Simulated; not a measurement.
# SiB4C: a trial structure relaxed

Where does this trial cell of SiB4C go when cell and atoms are let free?

Computed with an electronic-structure code (DFT PBE, scalar-relativistic, plane waves, PAW, unless a step's input says otherwise).

1 further run of the same task is left out (it didn't finish).

## Step 1: The structure to begin with

The structure is tetragonal, space group P4/mmm (No. 123). The conventional cell has a = 3.315 Å, b = 3.315 Å, c = 4.694 Å, α = 90.00°, β = 90.00°, γ = 90.00°. Around Si (site symmetry 4/mmm) lie 8 B at 2.02 Å. B (site symmetry 2mm) has 2 Si at 2.02 Å and 2 C at 2.04 Å and 6 B at 2.31 to 2.39 Å as nearest neighbours. C (site symmetry 4/mmm) has 8 B at 2.04 Å as nearest neighbours.

Structure file:

```cif
data_structure
_symmetry_space_group_name_H-M 'P 1'
_symmetry_Int_Tables_number 1
_cell_length_a 3.3153
_cell_length_b 3.3153
_cell_length_c 4.6942
_cell_angle_alpha 90.000
_cell_angle_beta 90.000
_cell_angle_gamma 90.000
_cell_volume 51.59
loop_
_atom_site_label
_atom_site_type_symbol
_atom_site_fract_x
_atom_site_fract_y
_atom_site_fract_z
_atom_site_occupancy
Si1 Si 0.50000 0.50000 0.50000 1
B1 B 0.50000 0.00000 0.74581 1
B2 B 0.00000 0.50000 0.25419 1
B3 B 0.50000 0.00000 0.25419 1
B4 B 0.00000 0.50000 0.74581 1
C1 C 0.00000 0.00000 0.00000 1
```

A structure generator made this guess: species swapped into a database cell of GdYH4 (P4/mmm, No. 123), with Si on the Y sites, C on the Gd sites and B on the H sites. Its size is a rough estimate.

## Step 2: Probe: one point on a coarse mesh

Contents of input.yaml:

```yaml
crystal:
  lattice:
    - [3.31525477, 0.0, 0.0]
    - [0.0, 3.31525477, 0.0]
    - [0.0, 0.0, 4.69415959]
  atoms:
    - { symbol: Si, position: [0.5, 0.5, 0.5] }
    - { symbol: B, position: [0.5, 0.0, 0.74581248] }
    - { symbol: B, position: [0.0, 0.5, 0.25418752] }
    - { symbol: B, position: [0.5, 0.0, 0.25418752] }
    - { symbol: B, position: [0.0, 0.5, 0.74581248] }
    - { symbol: C, position: [0.0, 0.0, 0.0] }
basis:
  ecutwfc: 420
kpoints:
  mp_grid: { grid: [6, 6, 4] }
hamiltonian:
  xc: pbe
scf:
  occupations: { method: gaussian, width: 0.1 }
  lower_state_search: "off"
output:
  forces: true
  stress: true
  eigenvalues: true
```

On the command line:

```sh
$ dft run input.yaml --threads 1 --pin off --max-ram 2560MiB --backend cpu --events-out ev --progress --plain --runs-dir out
```

Log, shortened:

```text
[...]
SCF converged after 7 iterations
Free energy (F): -1500.483892 eV
[...]
E sigma→0 (E₀):  -1500.476754 eV
Entropy (-TS):   -0.014276 eV (-2.379 meV/atom)
Fermi energy:    10.259300 eV
[...]
--- Forces (eV/Å), atoms counted from 1 ---
  atom   1  Si     0.00000000    -0.00000000     0.00000000
  atom   2  B      0.00000000     0.00000000     1.95011183
  atom   3  B     -0.00000000     0.00000000    -1.95011183
  atom   4  B      0.00000000     0.00000000    -1.95011183
  atom   5  B      0.00000000     0.00000000     1.95011183
  atom   6  C      0.00000000     0.00000000     0.00000000
[...]
--- Stress (GPa, compression-positive) ---
       -5.911578       0.000000       0.000000
        0.000000      -5.911578       0.000000
        0.000000       0.000000       4.275859
  P = ⅓ Tr σ = -2.5158 GPa (-25.158 kbar)
--- Band table (eV; the first three rows and the last of 30) ---
  k-point 0: bands = ["-6.1112", "-1.3443", "-0.0010", "3.9921", "3.9921", "6.2185", "8.8249", "8.8249", "9.2421", "9.3435", "9.4967", "9.5568", "9.5568", "13.3098", "15.8654", "16.8347"]
[...]
```

Run time: 1.4 s. Hardware: 1 thread of Intel Xeon 6975P-C (Granite Rapids), shared host; peak memory 0.36 GiB.

From the probe: pressure -2.5 GPa, largest force 1.95 eV/Å, gap on this mesh none (metal). A cheap, loose relaxation comes first.

## Step 3: Spin check on a coarse mesh

Edit input.yaml of step 2 so:

```diff
@@ -11,3 +11,3 @@
     - { symbol: B, position: [0.0, 0.5, 0.74581248] }
-    - { symbol: C, position: [0.0, 0.0, 0.0] }
+    - { symbol: C, position: [0.0, 0.0, 0.0], spin: 1.0 }
 basis:
@@ -25 +25,4 @@
   eigenvalues: true
+  populations: true
+magnetization:
+  spin_polarized: true
```

On the command line:

```sh
$ dft run input.yaml --threads 1 --pin off --max-ram 2560MiB --backend cpu --events-out ev --progress --plain --runs-dir out
```

Log, shortened:

```text
[...]
SCF converged after 16 iterations
Magnetization: 0.0000 μB (10.0000 up, 10.0000 down)
Absolute magnetization: 0.0000 μB (∫|ρ↑−ρ↓|, with the PAW one-centre terms)
Spin contamination: 0.0000 ħ² per cell (⟨S²⟩ above its minimum at these occupations)
[...]
--- Löwdin populations: 6 sites ---
  site symbol       q [e]    m [muB]
     0     Si      3.1040     0.0000
     1      B      3.1242     0.0000
     2      B      3.1242     0.0000
     3      B      3.1242     0.0000
     4      B      3.1242     0.0000
     5      C      4.1835    -0.0000
  spilling = 0.010793 (of n_electrons = 20.000000)
```

Wall time 4 s (1 thread of Intel Xeon 6975P-C (Granite Rapids), shared host); peak memory 0.38 GiB.

Site by site:

| atom | Löwdin electrons |
| --- | --- |
| Si1 | 3.10 |
| B2 | 3.12 |
| B3 | 3.12 |
| B4 | 3.12 |
| B5 | 3.12 |
| C6 | 4.18 |

The Löwdin counts miss 0.22 of the 20 electrons, which the atomic orbitals do not span, so they are no charges.

The same cell is solved with trial moments on C. The largest site moment that stays is 0.00 μB and the cell's total 0.00 μB. The workflow keeps spin only above 0.25 μB on a site, so the next run goes without spin.

(Part 1 of 3 ends here.)
